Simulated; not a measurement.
# K3Zr2S: a trial structure relaxed, part 3 of 3

Aim: relax a trial structure of K3Zr2S and see where it ends.

DFT PBE, scalar-relativistic, plane waves, PAW. Earlier steps stand in the parts before.

### 4 Spin check on a coarse mesh

Input file input.yaml:

```yaml
crystal:
  lattice:
    - [6.1137648352, 0.0, 0.0]
    - [-3.0568824176, 5.2946756601, 0.0]
    - [0.0, 0.0, 7.1515147099]
  atoms:
    - { symbol: K, position: [0.5, 0.0, 0.5] }
    - { symbol: K, position: [0.0, 0.5, 0.5] }
    - { symbol: K, position: [0.5, 0.5, 0.5] }
    - { symbol: Zr, position: [0.3333333333, 0.6666666667, 0.0], spin: 1.0 }
    - { symbol: Zr, position: [0.6666666667, 0.3333333333, 0.0], spin: 1.0 }
    - { symbol: S, position: [0.0, 0.0, 0.5] }
basis:
  ecutwfc: 420
kpoints:
  mp_grid: { grid: [3, 3, 4] }
hamiltonian:
  xc: pbe
scf:
  occupations: { method: gaussian, width: 0.1 }
  lower_state_search: "off"
output:
  forces: true
  stress: true
  eigenvalues: true
  populations: true
magnetization:
  spin_polarized: true
```

The run is started by

```bash
$ dft run input.yaml --threads 1 --pin off --max-ram 2560MiB --backend cpu --events-out ev --progress --plain --runs-dir out
```

What it wrote, cut to the lines that bear on the results:

```text
[...]
SCF converged after 15 iterations
Magnetization: 6.5283 μB (31.7641 up, 25.2359 down)
Absolute magnetization: 6.6127 μB (∫|ρ↑−ρ↓|, with the PAW one-centre terms)
Spin contamination: 0.0331 ħ² per cell (⟨S²⟩ above its minimum at these occupations)
[...]
       -0.000000       0.177217      -0.000000
        0.000000      -0.000000       0.145928
  P = ⅓ Tr σ = 0.1668 GPa (1.668 kbar)
--- Band table (eV; the first three rows and the last of 18) ---
[...]
--- Löwdin populations: 6 sites ---
  site symbol       q [e]    m [muB]
     0      K      8.3899     0.1217
     1      K      8.3899     0.1217
     2      K      8.3899     0.1217
     3     Zr     11.9989     2.9010
     4     Zr     11.9989     2.9010
     5      S      7.2208     0.0005
  spilling = 0.010733 (of n_electrons = 57.000000)
```

Run time: 11 s. Hardware: 1 thread of Arm Neoverse V2, shared host; peak memory 0.55 GiB.

By site:

```tsv
atom	moment in the atom's sphere (μB)	Löwdin electrons
K1	0.06	8.39
K2	0.06	8.39
K3	0.06	8.39
Zr4	2.01	12.00
Zr5	2.01	12.00
S6	-0.01	7.22
```

The Löwdin counts miss 0.61 of the 57 electrons, which the atomic orbitals do not span, so they are no charges.

The same cell is solved with trial moments on Zr. The largest site moment that stays is 2.01 μB and the cell's total 6.53 μB. The workflow keeps spin only above 0.25 μB on a site, so spin is kept from here on.

### 5 Full relaxation

The end of the coarse run is made exact in the group found at a tolerance of 0.06 Å and reduced to its primitive cell.

Input file input.yaml:

```yaml
crystal:
  lattice:
    - [6.1137648352, 0.0, 0.0]
    - [-3.0568824176, 5.2946756601, 0.0]
    - [0.0, 0.0, 7.1515147099]
  atoms:
    - { symbol: K, position: [0.5, 0.0, 0.5] }
    - { symbol: K, position: [0.0, 0.5, 0.5] }
    - { symbol: K, position: [0.5, 0.5, 0.5] }
    - { symbol: Zr, position: [0.3333333333, 0.6666666667, 0.0], spin: 2.21 }
    - { symbol: Zr, position: [0.6666666667, 0.3333333333, 0.0], spin: 2.21 }
    - { symbol: S, position: [0.0, 0.0, 0.5] }
basis:
  ecutwfc: 420
kpoints:
  mp_grid: { grid: [6, 6, 6] }
hamiltonian:
  xc: pbe
scf:
  occupations: { method: gaussian, width: 0.1 }
output:
  forces: true
  stress: true
  eigenvalues: true
  populations: true
  write_density: true
  write_potential: true
  elf: true
  volumetric_format: npy
magnetization:
  spin_polarized: true
relax:
  adjacent_minimum: "off"
  f_tol: 0.01
  max_steps: 80
  cell: { stress_tol: 0.05 }
```

The run is started by

```bash
$ dft run input.yaml --threads 1 --pin off --max-ram 2560MiB --backend cpu --events-out ev --progress --plain --runs-dir out
```

What it wrote:

```text
Warning: where an SCF of this run starts from atoms to list the orders of its open shells, Zr (sites 3, 4, from 0) starts with 2.00 μB on its 4d shell, in the place of the 2.21 μB that the deck gives it: its open shells can hold no more by Hund's first rule. To start from spheres of the given moment, type scf.initial_density.shell_occupations: []
Warning: RAYON_NUM_THREADS=1 ignored (pool sized by the plan → 1); use --threads N
[... 10 set-up lines as earlier in the session ...]
Crystal: 6 atoms, lattice volume = 231.497 Å³
Basis set: ecut = 420 eV, 4541 PW (Γ), exchange–correlation on 90×90×96 points (8 copies of the dense FFT grid, shifted against one another)
Bands: 37, of which v1, the nominal top of the filled ones, is band 29 counted from 1 (28 counted from 0)
[... 1 set-up line as earlier in the session ...]
Space group: P6/mmm (ITA 191), of the structure as read, at distance tolerance 6.1e-5 Å
Magnetic group: BNS 191.233 (UNI 1463), of the structure as read, at distance tolerance 6.1e-5 Å
k-points: 28 of 216
[... 7 set-up lines as earlier in the session ...]
Initial density: superposition of atomic densities (chi_scale 0.1, normalization cell, long waves kept (reshape's long-wave potential 0.01 eV rms))
Starting moments: Σ|m| = 4.42 μB on 2 of 6 sites
[... 2 set-up lines as earlier in the session ...]
iter 1 solved again at ethr=2.10e-3 eV; its pass at ethr=3.10e-3 eV (dr2=1.20e0 eV) is discarded
SCF iter   1: F=—  HF=-13876.974411 eV  |F-HF|=—  |Δ(HF+E_count)|=         —  Δρ=1.23e-2 (↑1.23e-2 ↓8.57e-3)  dr2=1.22e0  dr2_m=5.04e-2  M=5.048 μB ∫|m|=5.077 μB  β_m=0.30  ethr=2.10e-3  ⟨swp⟩=1.0  Hψ=12033  notcnv=0
Mixer restart at iter 1: flushing history
preconditioner: auto → Kerker (q_TF=auto, 2.160 Å⁻¹)  [metal: Δε(μ)=0.004 eV  Ē_g=2.264 eV  σ=0.100 eV  W_gap=0.02  n_scr=40 (ndim 8)  ℏωp=9.5 eV  f_vac=0.018  D(μ)=6.33/eV (n_scr^D=40)]
spin=Collinear: Kerker preconditioning applied to the charge; magnetization (m = ρ↑ − ρ↓) channel mixes plain (no charge-response kernel on spin).
SCF iter   2: F=—  HF=-13876.982482 eV  |F-HF|=—  |Δ(HF+E_count)|=   8.07e-3  Δρ=9.16e-3 (↑9.16e-3 ↓5.92e-3)  dr2=6.65e-1  dr2_m=3.62e-2  M=5.313 μB ∫|m|=5.332 μB  β_m=0.65  ethr=2.10e-3  ⟨swp⟩=1.1  Hψ=2077  notcnv=0
SCF iter   3: F=—  HF=-13877.122564 eV  |F-HF|=—  |Δ(HF+E_count)|=   1.40e-1  Δρ=3.48e-3 (↑3.48e-3 ↓2.16e-3)  dr2=1.44e-1  dr2_m=7.56e-3  M=6.003 μB ∫|m|=6.026 μB  β_m=0.82  ethr=1.17e-3  ⟨swp⟩=2.3  Hψ=3224  notcnv=0  defer=35
SCF iter   4: F=—  HF=-13877.139781 eV  |F-HF|=—  |Δ(HF+E_count)|=         —  Δρ=1.06e-3 (↑1.01e-3 ↓1.06e-3)  dr2=2.36e-2  dr2_m=6.50e-4  M=6.375 μB ∫|m|=6.416 μB  β_m=0.82  ethr=2.53e-4  ⟨swp⟩=2.1  Hψ=3135  notcnv=0  defer=94
Mixer restart at iter 4: flushing history
SCF iter   5: F=—  HF=-13877.144047 eV  |F-HF|=—  |Δ(HF+E_count)|=   4.27e-3  Δρ=5.77e-4 (↑5.77e-4 ↓5.76e-4)  dr2=1.10e-2  dr2_m=1.81e-4  M=6.349 μB ∫|m|=6.400 μB  β_m=0.91  ethr=4.13e-5  ⟨swp⟩=2.0  Hψ=2432  notcnv=0  defer=94
SCF iter   6: F=—  HF=-13877.147737 eV  |F-HF|=—  |Δ(HF+E_count)|=   3.69e-3  Δρ=3.46e-4 (↑3.22e-4 ↓3.46e-4)  dr2=4.91e-3  dr2_m=6.45e-6  M=6.327 μB ∫|m|=6.384 μB  β_m=0.96  ethr=1.93e-5  ⟨swp⟩=2.0  Hψ=2435  notcnv=0  defer=94
SCF iter   7: F=—  HF=-13877.149234 eV  |F-HF|=—  |Δ(HF+E_count)|=   1.50e-3  Δρ=1.96e-4 (↑1.96e-4 ↓1.35e-4)  dr2=4.04e-4  dr2_m=2.77e-5  M=6.306 μB ∫|m|=6.371 μB  β_m=0.98  ethr=8.61e-6  ⟨swp⟩=2.0  Hψ=2572  notcnv=0  defer=94
SCF iter   8: F=—  HF=-13877.149680 eV  |F-HF|=—  |Δ(HF+E_count)|=   4.45e-4  Δρ=5.37e-5 (↑5.37e-5 ↓4.19e-5)  dr2=2.46e-5  dr2_m=1.32e-6  M=6.304 μB ∫|m|=6.368 μB  β_m=0.99  ethr=7.08e-7  ⟨swp⟩=2.0  Hψ=2603  notcnv=0  defer=94
SCF iter   9: F=—  HF=-13877.149725 eV  |F-HF|=—  |Δ(HF+E_count)|=   4.51e-5  Δρ=1.45e-5 (↑1.45e-5 ↓1.39e-5)  dr2=1.49e-6  dr2_m=2.06e-7  M=6.304 μB ∫|m|=6.367 μB  β_m=0.99  ethr=4.32e-8  ⟨swp⟩=2.0  Hψ=2551  notcnv=0  defer=94
SCF iter  10: F=—  HF=-13877.149731 eV  |F-HF|=—  |Δ(HF+E_count)|=   6.48e-6  Δρ=4.24e-6 (↑4.24e-6 ↓4.20e-6)  dr2=1.62e-7  dr2_m=1.76e-8  M=6.305 μB ∫|m|=6.367 μB  β_m=1.00  ethr=2.61e-9  ⟨swp⟩=2.8  Hψ=3613  notcnv=0  defer=94
SCF iter  11: F=-13877.149732 eV  HF=-13877.149732 eV  |F-HF|=1.36e-8  |Δ(HF+E_count)|=   5.68e-7  Δρ=1.10e-6 (↑1.10e-6 ↓1.05e-6)  dr2=8.40e-9  dr2_m=1.01e-9  M=6.305 μB ∫|m|=6.367 μB  ethr=1.75e-10  ⟨swp⟩=10.2  Hψ=13661  notcnv=0
SCF 1 converged in 11 iterations: F = -13877.149732 eV  dr2 = 8.40e-9
relax step   1: F+E_penalty+E_count = -13877.14973173 eV  Δ(F+E_penalty+E_count) = +0.000e0 eV  max|allowed force component| = 1.581e-17 eV/Å  Δτ_max = 0.0000 Å  P = +0.219 GPa  Ω = 231.497 Å³  (11 SCF iters, dr2 threshold 1.00e-7 eV, accepted)
[... 16 lines left out ...]
relax step   2: F+E_penalty+E_count = -13877.15157080 eV  Δ(F+E_penalty+E_count) = -1.839e-3 eV  max|allowed force component| = 2.082e-17 eV/Å  Δτ_max = 0.0000 Å  P = +0.084 GPa  Ω = 233.065 Å³  energy of the carried Pulay correction = -5.363e-5 eV  (6 SCF iters, dr2 threshold 2.17e-7 eV, accepted)
[... 12 lines left out ...]
relax step   3: F+E_penalty+E_count = -13877.15185364 eV  Δ(F+E_penalty+E_count) = -2.828e-4 eV  max|allowed force component| = 1.966e-17 eV/Å  Δτ_max = 0.0000 Å  P = +0.004 GPa  Ω = 234.040 Å³  energy of the carried Pulay correction = -8.704e-5 eV  (6 SCF iters, dr2 threshold 2.97e-8 eV, accepted)
[... 12 lines left out ...]
relax step   4: F+E_penalty+E_count = -13877.15193974 eV  Δ(F+E_penalty+E_count) = -8.610e-5 eV  max|allowed force component| = 1.966e-17 eV/Å  Δτ_max = 0.0000 Å  P = +0.004 GPa  Ω = 234.040 Å³  stress off target by 7.76e-3 GPa  SCF on the basis re-selected at this cell (its energy is not comparable with the rows above)  (6 SCF iters)
basis re-selected at this cell: Δ(F+E_penalty+E_count) = -8.610e-5 eV, ΔP = +0.000 GPa vs the last step (what re-selecting the basis moved, of the pressure what is left beyond the Pulay correction that the steps carried, after the strain that the cell walked since its last selection, with what the two solves' SCF thresholds leave and, on support functions, any second-order correction that the steps lacked; it is no measure of the basis error at this ecutwfc). This SCF's stress stands 7.76e-3 GPa from its target on what of the cell is left free (relax.cell.stress_tol is 5.00e-2 GPa) and its largest allowed force component is 1.97e-17 eV/Å (relax.f_tol is 1.00e-2 eV/Å): within both
SCF converged after 6 iterations
Magnetization: 6.2807 μB (31.6404 up, 25.3596 down)
Absolute magnetization: 6.3458 μB (∫|ρ↑−ρ↓|, with the PAW one-centre terms)
Spin contamination: 0.0315 ħ² per cell (⟨S²⟩ above its minimum at these occupations)
Per-site moments (μB) at R_I (Å): [(0.056783779219862364, 1.2673915566675995), (0.05678377921986205, 1.2673915566675995), (0.056783779219862114, 1.2673915566675995), (1.9544844555136114, 1.4634577128213946), (1.9544844555136118, 1.4634577128213946), (-0.0011600128456444186, 1.2673915566675995)]
Free energy (F): -13877.151940 eV
Harris-Foulkes:  -13877.151940 eV  (|F-HF|=1.09e-11)
Internal energy: -13877.133167 eV  (E = F + TS)
E sigma→0 (E₀):  -13877.142553 eV
Entropy (-TS):   -0.018773 eV (-3.129 meV/atom)
Fermi energy:    4.751849 eV
--- Per-component energies (eV) ---
  E_band       = -753.794848
  E_kinetic    = 1528.079295
  E_local      = -4224.726176  (includes V_loc(G=0)·N_el)
  E_nonlocal   = 233.475072
  E_hartree    = 1459.869884
  E_xc         = -819.648074
  E_vxc        = -955.744897  (∫ρ·V_xc dr)
  E_paw        = -8855.584866  (= ΣΔE_a)
  E_vpaw       = -254.617942  (= ΣTr[D̂ρ^β])
  E_aug_tail   = 0.000043  (compensation charges beyond the density's cutoff)
  E_ewald      = -3198.598346
  E_smearing   = -0.018773  (= −TS)
  E_closure    = -0.000000  (closes the sum)
  Σ components = -13877.151940   (vs F -13877.151940, Δ=0.00e0)
--- Forces (eV/Å), atoms counted from 1 ---
  atom   1  K      0.00000000     0.00000000     0.00000000
  atom   2  K      0.00000000     0.00000000     0.00000000
  atom   3  K     -0.00000000    -0.00000000     0.00000000
  atom   4  Zr     0.00000000     0.00000000     0.00000000
  atom   5  Zr     0.00000000     0.00000000    -0.00000000
  atom   6  S      0.00000000     0.00000000     0.00000000
  max |Σ_I F_I| component: 3.47e-18 eV/Å
--- Stress (GPa, compression-positive) ---
        0.002417       0.000000       0.000000
        0.000000       0.002417      -0.000000
        0.000000      -0.000000       0.007764
  P = ⅓ Tr σ = 0.0042 GPa (0.042 kbar)
--- Band table (eV; the first three rows and the last of 56) ---
  k-point 0 ↑: bands = ["-45.1465", "-45.1274", "-26.9228", "-26.6370", "-26.6370", "-23.2923", "-23.2923", "-23.2277", "-23.2001", "-23.1667", "-23.1667", "-11.5605", "-10.6327", "-10.6327", "-10.3679", "-10.0651", "-10.0651", "-9.7376", "-9.7376", "-9.6235", "-6.2452", "1.4160", "3.3988", "3.4818", "3.4818", "3.7334", "4.3039", "4.3039", "4.4301", "4.4301", "4.7080", "4.8675", "4.8675", "5.4962", "5.4962", "5.7833", "6.1385"]
[... 3 lines left out ...]
--- Relaxed structure (3 steps of the walk, 3 accepted, 1 SCFs on fresh bases) ---
  F+E_penalty+E_count = -13877.15193974 eV   max|allowed force component| = 1.966e-17 eV/Å   (the final SCF, on the basis selected at the relaxed cell)
  cell:  # Å, volume = 234.0399 Å³
    - [6.144928759600484, 2.5568538797232987e-34, -6.392134699308247e-35]
    - [-3.072464379800242, 5.3216644102596184, 5.733076826737058e-19]
    - [-3.7385675244116337e-35, 7.743662859006367e-19, 7.156910252504658]
  atoms:
    - { symbol: K, position: [0.5, 0.0, 0.5000000000000001] }
    - { symbol: K, position: [-2.779195362757231e-17, 0.49999999999999994, 0.5000000000000001] }
    - { symbol: K, position: [0.5, 0.49999999999999994, 0.5000000000000001] }
    - { symbol: Zr, position: [0.33333333333333337, 0.6666666666666669, 3.009265538105056e-35] }
    - { symbol: Zr, position: [0.6666666666666667, 0.3333333333333333, -1.504632769052528e-35] }
    - { symbol: S, position: [-6.018531076210112e-36, -1.2037062152420224e-35, 0.5000000000000001] }
--- Löwdin populations: 6 sites ---
  site symbol       q [e]    m [muB]
     0      K      8.3968     0.1180
     1      K      8.3968     0.1180
     2      K      8.3968     0.1180
     3     Zr     11.9993     2.7872
     4     Zr     11.9993     2.7872
     5      S      7.2165     0.0163
  spilling = 0.010429 (of n_electrons = 57.000000)
```

It took 99 s on 1 thread of Arm Neoverse V2, shared host; peak memory 0.73 GiB.

Step by step:

```csv
step,E - E(step 1) (eV/cell),largest force component (eV/Å),pressure (GPa),volume (Å³)
1,0.0000,0.0000,0.22,231.50
2,-0.0018,0.0000,0.08,233.06
3,-0.0021,0.0000,0.00,234.04
4,-0.0022,0.0000,0.00,234.04
```

Step 1 is the start. Step 4 repeats the geometry before it on a plane-wave basis chosen anew for that cell, so its energy need not be comparable with the rows above.

|  | before | after | change |
| --- | --- | --- | --- |
| a (Å) | 6.114 | 6.145 | +0.5 % |
| b (Å) | 6.114 | 6.145 | +0.5 % |
| c (Å) | 7.152 | 7.157 | +0.1 % |
| volume (Å³/atom) | 38.58 | 39.01 | +1.1 % |
| shortest distance (Å) | 3.057 | 3.072 | +0.5 % |
| space group (0.01 Å) | P6/mmm | P6/mmm | same |

Forces and stress were held to the start's 24 operations: a distortion of lower symmetry was not tested.

Per atom:

```tsv
atom	moment in the atom's sphere (μB)	Löwdin electrons
K1	0.06	8.40
K2	0.06	8.40
K3	0.06	8.40
Zr4	1.95	12.00
Zr5	1.95	12.00
S6	0.00	7.22
```

The Löwdin counts miss 0.59 of the 57 electrons, which the atomic orbitals do not span, so they are no charges.

Density in a lattice plane of the grid's cell (edges 6.14 and 6.14 Å, at 0.500 of the third edge), which holds K and S.

Ten even steps from '0' (-0.03 e/Å³) to '9' (4.18 e/Å³):
```
122100001489974100001221
221000001466531000011222
110000001222100000001122
000000000000000000000111
000000000000000000000000
000000000000000000000000
122210000000122210000000
566410000013566410000013
998410000147998410000147
997310001379997310001379
974100001489974100001489
531000001466531000001466
100000001222100000001222
000000000000000000000000
000000000000000000000000
011100000000000000000000
122110000000122210000001
222211000013566410000012
112210000147998410000122
012210001379997310001221
```
Columns run along the first of these edges and rows up along the second, over one cell in 24 and 20 even steps from the bottom left corner. Atoms in the plane (fractional): K at (0.50, 0.00), K at (0.00, 0.50), K at (0.50, 0.50), S at (0.00, 0.00).

ELF in the same plane.

Ten even steps from ' ' (0.02) to '@' (0.88):
```
::**@@@@%%==  ::##@@@@%%%%@@@@**::..++@@@@@@**::
@@@@@@@@**..  ==%%@@@@@@@@@@##::  --##@@@@@@%%%%
@@@@%%**::    --##@@@@@@%%++..  ..==##@@@@@@@@@@
%%**--..      ..==****++::        ::++%%@@@@@@@@
::..              ....              ::++##%%##==
..--==++==..            ::==++==::    ..----..  
##@@@@@@%%==..      ::**%%@@@@%%**::        ..==
@@@@@@@@@@++..    ==%%@@@@@@@@@@%%==      ::**@@
%%%%@@@@%%==    --%%@@@@%%%%@@@@%%--    ::%%@@@@
**##@@@@##..  ..**@@@@%%**%%@@@@**..  ..##@@@@##
%%@@@@%%::    --%%@@@@%%%%@@@@%%--    ==%%@@@@%%
@@@@**::      ==%%@@@@@@@@@@%%==    ..++@@@@@@@@
##==..        ::**%%@@@@%%**::      ..==%%@@@@@@
..  ..----..    ::==++==::            ..==++==--
::==##%%##++::              ....              ..
%%@@@@@@@@%%++::        ::++****==..      ..--**
@@@@@@@@@@@@##==..  ..++%%@@@@@@##--    ::**%%@@
@@%%%%@@@@@@##--  ::##@@@@@@@@@@%%==  ..**@@@@@@
::::**@@@@@@++..::**@@@@%%%%@@@@##::  ==%%@@@@**
  ..##@@@@##::  ++@@@@##**##@@@@++  ::##@@@@##..
```
Columns run along the first of these edges and rows up along the second, over one cell in 24 and 20 even steps from the bottom left corner. Atoms in the plane (fractional): K at (0.50, 0.00), K at (0.00, 0.50), K at (0.50, 0.50), S at (0.00, 0.00).

Both are smooth fields of the valence electrons: close to the nuclei they are not physical.

Spin density (up less down) in a lattice plane of the grid's cell (edges 6.14 and 6.14 Å, at 0.500 of the third edge), which holds K and S.

Ten even steps from '0' (0.00 e/Å³) to '9' (0.02 e/Å³):
```
476410001577774100024774
764100000234310000125777
431000000011000000123565
110000001111000000012222
000000112221100000001110
000000123321000000000000
221001233221012210000000
774111222211368510000004
985201121115799400000038
875100100157875100100157
983000000499751112110258
740000001586311222211147
200000001221012233210012
000000000000012332100000
001110000000112221100000
122221000000011110000001
456532100000011000000013
777752100001343200000146
447742000147777510001467
037631001499899410013673
```
Columns run along the first of these edges and rows up along the second, over one cell in 24 and 20 even steps from the bottom left corner. Atoms in the plane (fractional): K at (0.50, 0.00), K at (0.00, 0.50), K at (0.50, 0.50), S at (0.00, 0.00).

Maxima of ELF outside the ion cores: 0.88 in the shell around S, 0.9 Å from S; 0.75 between the atoms, 1.9 Å from Zr.

### 6 Summary of results

The summary covers parts 1 to 3. Changes of volume or cell count from the first structure of part 1.

| quantity | value |
| --- | --- |
| symmetry at the end (tolerance 0.05 Å) | space group P6/mmm (No. 191) |
| conventional cell | a = 6.145 Å, b = 6.145 Å, c = 7.157 Å, α = 90.00°, β = 90.00°, γ = 120.00° |
| volume | 39.01 Å³/atom |
| energy over the elements | +0.99 eV/atom |
| gap on the mesh | none (metal) |
| total moment | 6.28 μB/cell |

What this shows: The space group P6/mmm (No. 191) is kept, and the volume per atom grows by 123.1 % from the first guess. With a positive formation energy it can't be a ground state. No finished test with a distortion of lower symmetry is shown, so the end may be a saddle point. Other magnetic orders were not searched.
